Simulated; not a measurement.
## Molecular dynamics of Ca8H15, charge -1

input.yaml

```yaml
crystal:
  lattice:
    - [-6.0435, -3.65262, 0.0]
    - [6.0435, -3.65262, 0.0]
    - [0.0, 0.0, 6.91152]
  atoms:
    - { symbol: Ca, position: [0.2561, 0.4939, 0.1071] }
    - { symbol: Ca, position: [0.9939, 0.2561, 0.6071] }
    - { symbol: Ca, position: [0.0061, 0.7439, 0.3929] }
    - { symbol: Ca, position: [0.7439, 0.5061, 0.8929] }
    - { symbol: H, position: [0.05365, 0.19635, 0.9269] }
    - { symbol: H, position: [0.94635, 0.80365, 0.0731] }
    - { symbol: H, position: [0.80365, 0.44635, 0.5731] }
    - { symbol: H, position: [0.88815, 0.86185, 0.6766] }
    - { symbol: H, position: [0.86185, 0.38815, 0.1766] }
    - { symbol: H, position: [0.13815, 0.61185, 0.8234] }
    - { symbol: H, position: [0.11185, 0.13815, 0.3234] }
    - { symbol: Ca, position: [0.7561, 0.9939, 0.1071] }
    - { symbol: Ca, position: [0.4939, 0.7561, 0.6071] }
    - { symbol: Ca, position: [0.5061, 0.2439, 0.3929] }
    - { symbol: Ca, position: [0.2439, 0.0061, 0.8929] }
    - { symbol: H, position: [0.69635, 0.05365, 0.4269] }
    - { symbol: H, position: [0.55365, 0.69635, 0.9269] }
    - { symbol: H, position: [0.44635, 0.30365, 0.0731] }
    - { symbol: H, position: [0.30365, 0.94635, 0.5731] }
    - { symbol: H, position: [0.38815, 0.36185, 0.6766] }
    - { symbol: H, position: [0.36185, 0.88815, 0.1766] }
    - { symbol: H, position: [0.63815, 0.11185, 0.8234] }
    - { symbol: H, position: [0.61185, 0.63815, 0.3234] }
total_charge: -1
basis:
  ecutwfc: 420.0
kpoints:
  mp_grid: { grid: [2, 2, 2] }
hamiltonian:
  xc: pbesol
scf:
  occupations: { method: fermi_dirac, width: 0.05 }
  lower_state_search: "off"
md:
  timestep: 0.5
  n_steps: 180
  ensemble: nvt_langevin
  temperature: 900.0
  initial_velocities: maxwell_boltzmann
  seed: 302724
  friction: 0.02
```

Launched with:

```bash
$ dft run input.yaml --threads 1 --pin off --max-ram 3072MiB --backend cpu --events-out ev --progress --plain --runs-dir out
```

It starts from an unrelaxed structure (largest force component 0.30 eV/Å).

Output, in part (step lines):

```
md step     0: t =     0.00 fs  T =   860.9 K  F+E_penalty+E_count = -14590.62192520 eV  E_kin = 2.559348 eV  (9 SCF iters)
md step     1: t =     0.50 fs  T =   844.8 K  F+E_penalty+E_count = -14590.61295086 eV  E_kin = 2.511589 eV  (6 SCF iters)
md step     2: t =     1.00 fs  T =   894.6 K  F+E_penalty+E_count = -14590.58319590 eV  E_kin = 2.659515 eV  (6 SCF iters)
md step     3: t =     1.50 fs  T =   900.9 K  F+E_penalty+E_count = -14590.53118109 eV  E_kin = 2.678298 eV  (6 SCF iters)
md step     4: t =     2.00 fs  T =   832.9 K  F+E_penalty+E_count = -14590.45894598 eV  E_kin = 2.476069 eV  (6 SCF iters)
md step     5: t =     2.50 fs  T =   803.4 K  F+E_penalty+E_count = -14590.37029291 eV  E_kin = 2.388571 eV  (5 SCF iters)
md step     6: t =     3.00 fs  T =   801.3 K  F+E_penalty+E_count = -14590.26661151 eV  E_kin = 2.382373 eV  (5 SCF iters)
md step     7: t =     3.50 fs  T =   774.8 K  F+E_penalty+E_count = -14590.14942214 eV  E_kin = 2.303505 eV  (5 SCF iters)
[... lines left out ...]
md step   180: t =    90.00 fs  T =   747.3 K  F+E_penalty+E_count = -14588.16467886 eV  E_kin = 2.221604 eV  (7 SCF iters)
```

The steps, from the saved trajectory:

```json
{"time (fs)": "0.0", "T (K)": "861", "potential energy less start (eV)": "0.000"}
{"time (fs)": "3.0", "T (K)": "801", "potential energy less start (eV)": "0.355"}
{"time (fs)": "6.0", "T (K)": "556", "potential energy less start (eV)": "1.152"}
{"time (fs)": "9.0", "T (K)": "446", "potential energy less start (eV)": "1.765"}
{"time (fs)": "12.0", "T (K)": "473", "potential energy less start (eV)": "1.789"}
{"time (fs)": "15.0", "T (K)": "609", "potential energy less start (eV)": "1.476"}
{"time (fs)": "18.0", "T (K)": "757", "potential energy less start (eV)": "1.310"}
{"time (fs)": "21.0", "T (K)": "611", "potential energy less start (eV)": "1.452"}
{"time (fs)": "24.0", "T (K)": "456", "potential energy less start (eV)": "1.626"}
{"time (fs)": "27.0", "T (K)": "577", "potential energy less start (eV)": "1.739"}
{"time (fs)": "30.0", "T (K)": "628", "potential energy less start (eV)": "1.769"}
{"time (fs)": "33.0", "T (K)": "645", "potential energy less start (eV)": "1.762"}
{"time (fs)": "36.0", "T (K)": "672", "potential energy less start (eV)": "1.820"}
{"time (fs)": "39.0", "T (K)": "656", "potential energy less start (eV)": "2.036"}
{"time (fs)": "42.0", "T (K)": "681", "potential energy less start (eV)": "2.227"}
{"time (fs)": "45.0", "T (K)": "649", "potential energy less start (eV)": "2.297"}
{"time (fs)": "48.0", "T (K)": "668", "potential energy less start (eV)": "2.283"}
{"time (fs)": "51.0", "T (K)": "619", "potential energy less start (eV)": "2.329"}
{"time (fs)": "54.0", "T (K)": "576", "potential energy less start (eV)": "2.410"}
{"time (fs)": "57.0", "T (K)": "587", "potential energy less start (eV)": "2.311"}
{"time (fs)": "60.0", "T (K)": "816", "potential energy less start (eV)": "2.040"}
{"time (fs)": "63.0", "T (K)": "889", "potential energy less start (eV)": "1.921"}
{"time (fs)": "66.0", "T (K)": "775", "potential energy less start (eV)": "2.121"}
{"time (fs)": "69.0", "T (K)": "844", "potential energy less start (eV)": "2.358"}
{"time (fs)": "72.0", "T (K)": "777", "potential energy less start (eV)": "2.364"}
{"time (fs)": "75.0", "T (K)": "746", "potential energy less start (eV)": "2.459"}
{"time (fs)": "78.0", "T (K)": "829", "potential energy less start (eV)": "2.554"}
{"time (fs)": "81.0", "T (K)": "779", "potential energy less start (eV)": "2.593"}
{"time (fs)": "84.0", "T (K)": "795", "potential energy less start (eV)": "2.500"}
{"time (fs)": "87.0", "T (K)": "818", "potential energy less start (eV)": "2.447"}
{"time (fs)": "90.0", "T (K)": "747", "potential energy less start (eV)": "2.457"}
```

All steps were run. The mean temperature of the second half is 17 % below the set value. A run of 0.09 ps of so small a system gives no equilibrium averages. Limits of this set-up: coarse k mesh, charged cell in a uniform background, uncorrected.

Mean squared displacements from the first frame to the last, about the centre of mass: Ca 0.03 Å², H 0.21 Å².

Last frame:

```xyz
23
Lattice="-6.0435 -3.6526 0.0000 6.0435 -3.6526 0.0000 0.0000 0.0000 6.9115" Properties=species:S:1:pos:R:3
Ca 1.614 -2.742 0.947
Ca -4.490 -4.613 4.190
Ca 4.526 -2.705 2.802
Ca -1.588 -4.600 6.290
H 1.714 -0.685 6.771
H -0.776 -6.329 0.594
H -2.264 -4.752 3.902
H -0.084 -6.265 4.886
H -2.607 -4.600 1.617
H 2.657 -2.786 5.471
H 0.415 -1.341 2.561
Ca 1.394 -6.231 1.013
Ca 1.723 -4.667 4.258
Ca -1.554 -2.930 2.856
Ca -1.410 -0.781 6.195
H -3.774 -2.719 3.055
H 0.656 -4.492 6.648
H -0.920 -2.337 0.469
H 4.007 -4.383 3.851
H 0.079 -2.772 5.368
H 3.290 -4.286 0.978
H -3.093 -3.042 5.345
H -0.011 -4.387 2.950
```

Run time: 14 min on 1 thread of Arm Neoverse V2, with other jobs on the host, peak memory 0.63 GiB.
